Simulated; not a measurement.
**Sm2B2Rh: one candidate of a structure search**

Where does this trial cell of Sm2B2Rh go when cell and atoms are let free?

Program: an electronic-structure code. Level of theory: DFT PBE, scalar-relativistic, plane waves, PAW; 4f electrons in the core of a trivalent norm-conserving potential. These are calculated values, not measurements.

1 further run of the same task is left out (it didn't finish). Runs told in other sessions of the task aren't counted.

## (1) The system as given

Symmetry: P6mm, No. 183, hexagonal system. The conventional cell has a = 4.247 Å, b = 4.247 Å, c = 6.507 Å, α = 90.00°, β = 90.00°, γ = 120.00°. Sm (site symmetry 3m) has 3 Sm at 2.45 Å and 3 B at 2.60 Å in its first shell of neighbours. B (site symmetry 6mm) is surrounded by 1 Rh at 2.06 Å and 6 Sm at 2.60 Å. B (site symmetry 6mm) is surrounded by 1 Rh at 1.54 Å. Around Rh (site symmetry 6mm) lie 2 B at 1.54 to 2.06 Å.

As a file:

```
Sm B Rh
1.0
     4.24690    0.00000    0.00000
    -2.12345    3.67793    0.00000
     0.00000    0.00000    6.50731
Sm B Rh
2 2 1
Cartesian
  0.0000 2.4520 6.2971
  2.1235 1.2260 6.2971
  0.0000 0.0000 0.6680
  0.0000 0.0000 4.2676
  0.0000 0.0000 2.7272
```

The cell is invented: random cell by space group and Wyckoff sites (P6mm, No. 183). Lengths come from tabulated atomic sizes and are only a guess.

## (2) A first look at the guess

The input, input.yaml:

```yaml
crystal:
  lattice:
    - [4.24690358, 0.0, 0.0]
    - [-2.12345179, 3.67792639, 0.0]
    - [0.0, 0.0, 6.5073058]
  atoms:
    - { symbol: Sm, position: [0.33333333, 0.66666667, 0.96770356] }
    - { symbol: Sm, position: [0.66666667, 0.33333333, 0.96770356] }
    - { symbol: B, position: [0.0, 0.0, 0.10265009] }
    - { symbol: B, position: [0.0, 0.0, 0.65580912] }
    - { symbol: Rh, position: [0.0, 0.0, 0.41909283] }
basis:
  ecutwfc: 690
kpoints:
  mp_grid: { grid: [6, 6, 4] }
hamiltonian:
  xc: pbe
  pseudopotentials:
    kind: paw
    paw: { Sm: "pseudopotentials/pbe/nc/lanthanide_3plus/Sm.nc.paw" }
scf:
  occupations: { method: gaussian, width: 0.1 }
  lower_state_search: "off"
output:
  forces: true
  stress: true
  eigenvalues: true
```

On the command line:

```sh
$ dft run input.yaml --threads 1 --pin off --max-ram 2560MiB --backend cpu --events-out ev --progress --plain --runs-dir out
```

The program printed (excerpt; [...] marks lines left out):

```text
Warning: RAYON_NUM_THREADS=1 ignored (pool sized by the plan → 1); use --threads N
Sm: read from a norm-conserving record beside PAW files; such a site has no one-centre terms, and under a hybrid no exact exchange with its core (scaled_semilocal), whatever hamiltonian.pseudopotentials.frozen_core_exchange says
[...]
Pseudopotentials: kind: paw
Pseudopotential: Sm, nc, valence charge 11, recommended cutoff 680.284656 eV (normal), <dir>
Pseudopotential: B, paw, valence charge 3, recommended cutoff 420 eV (normal), B.paw
Pseudopotential: Rh, paw, valence charge 17, recommended cutoff 420 eV (normal), Rh.paw
Functional definition: PBE
[...]
Crystal: 5 atoms, lattice volume = 101.643 Å³
[...]
SCF converged after 12 iterations
Free energy (F): -8885.294905 eV
[...]
E sigma→0 (E₀):  -8885.290940 eV
Entropy (-TS):   -0.007929 eV (-1.586 meV/atom)
Fermi energy:    10.146423 eV
[...]
--- Forces (eV/Å), atoms counted from 1 ---
  atom   1  Sm     0.00000000     0.00000000    -0.00476122
  atom   2  Sm     0.00000000    -0.00000000    -0.00476122
  atom   3  B     -0.00000000     0.00000000    -1.40771798
  atom   4  B      0.00000000    -0.00000000    11.32483658
  atom   5  Rh     0.00000000    -0.00000000    -9.90714993
[...]
--- Stress (GPa, compression-positive) ---
       28.354831      -0.000000       0.000000
       -0.000000      28.354831      -0.000000
        0.000000       0.000000      18.707429
  P = ⅓ Tr σ = 25.1390 GPa (251.390 kbar)
--- Band table (eV; the first three rows and the last of 21) ---
[... band rows left out ...]
[...]
```

Run time: 30 s. Hardware: 1 thread of Intel Xeon at 2.50GHz (Skylake/Cascade Lake), shared host; peak memory 0.43 GiB.

From the probe: pressure 25.1 GPa, largest force 11.32 eV/Å, gap on this mesh none (metal). A guess like this is first relaxed loosely on the coarse mesh.

(Part 1 of 4 ends here.)
